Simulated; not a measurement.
This geometry of a periodic cell of 13 atoms, NaCa4Cl4F4 (host CaClF, host structure P4/nmm, interstitial Na) is a first-order saddle point.

These are results of DFT PBE, scalar-relativistic, plane waves, PAW, not measurements. Settings: cutoff 420 eV, k mesh 2x2x2, gaussian smearing 0.05 eV, spin collinear.

```xyz
13
Lattice="-3.8940 -3.8940 0.0000 3.8940 -3.8940 0.0000 0.0000 0.0000 6.8180" Properties=species:S:1:pos:R:3
Ca 1.977 -3.923 1.418
Ca 0.132 -2.076 6.213
Cl 1.425 -3.375 4.330
Cl 0.045 -1.995 2.009
F 0.018 -4.094 0.117
F 2.149 -1.961 0.119
Ca -1.925 -3.916 1.556
Ca -0.009 -5.831 5.458
Cl -1.974 -3.873 4.396
Cl 0.039 -5.879 2.538
F 0.001 0.054 -0.045
F -2.000 -1.951 -0.048
Na -0.792 -1.155 4.028
```

Q: Which two structures does it join? (They come from a converged band through this point; their orientation in space is the band's.)

A: The atom that moves furthest is Na13, by 2.21 Å.

Image 0:

```xyz
13
Lattice="-3.8940 -3.8940 0.0000 3.8940 -3.8940 0.0000 0.0000 0.0000 6.8180" Properties=species:S:1:pos:R:3
Ca 1.971 -3.870 1.496
Ca 0.163 -1.955 6.090
Cl 1.713 -3.546 4.387
Cl -0.018 -1.956 2.093
F 0.017 -4.008 0.081
F 2.118 -1.947 0.206
Ca -1.932 -3.920 1.488
Ca -0.137 -5.840 5.539
Cl -2.252 -4.267 4.378
Cl 0.111 -5.831 2.523
F 0.005 0.104 0.087
F -1.993 -1.961 -0.273
Na -1.554 -1.968 3.974
```

Image 6:

```xyz
13
Lattice="-3.8940 -3.8940 0.0000 3.8940 -3.8940 0.0000 0.0000 0.0000 6.8180" Properties=species:S:1:pos:R:3
Ca 1.923 -3.899 1.491
Ca -0.005 -2.101 6.093
Cl 1.579 -3.575 4.382
Cl -0.009 -1.922 2.096
F 0.002 -4.056 0.209
F 2.054 -1.945 0.091
Ca -1.923 -3.909 1.495
Ca 0.004 -5.696 5.541
Cl -1.596 -3.656 4.391
Cl 0.015 -5.942 2.526
F -0.007 0.055 -0.263
F -2.057 -1.952 0.081
Na -0.018 -0.385 3.976
```

Q: How far does it lie above each of them?

A: 0.40 eV above the first and 0.40 eV above the second. This is the barrier of this one path; another mechanism may lie lower. Limits of this set-up: coarse k mesh.

The run took 3.1 min on 2 threads of Arm Neoverse V1 (shared host), peak memory 1.2 GiB.
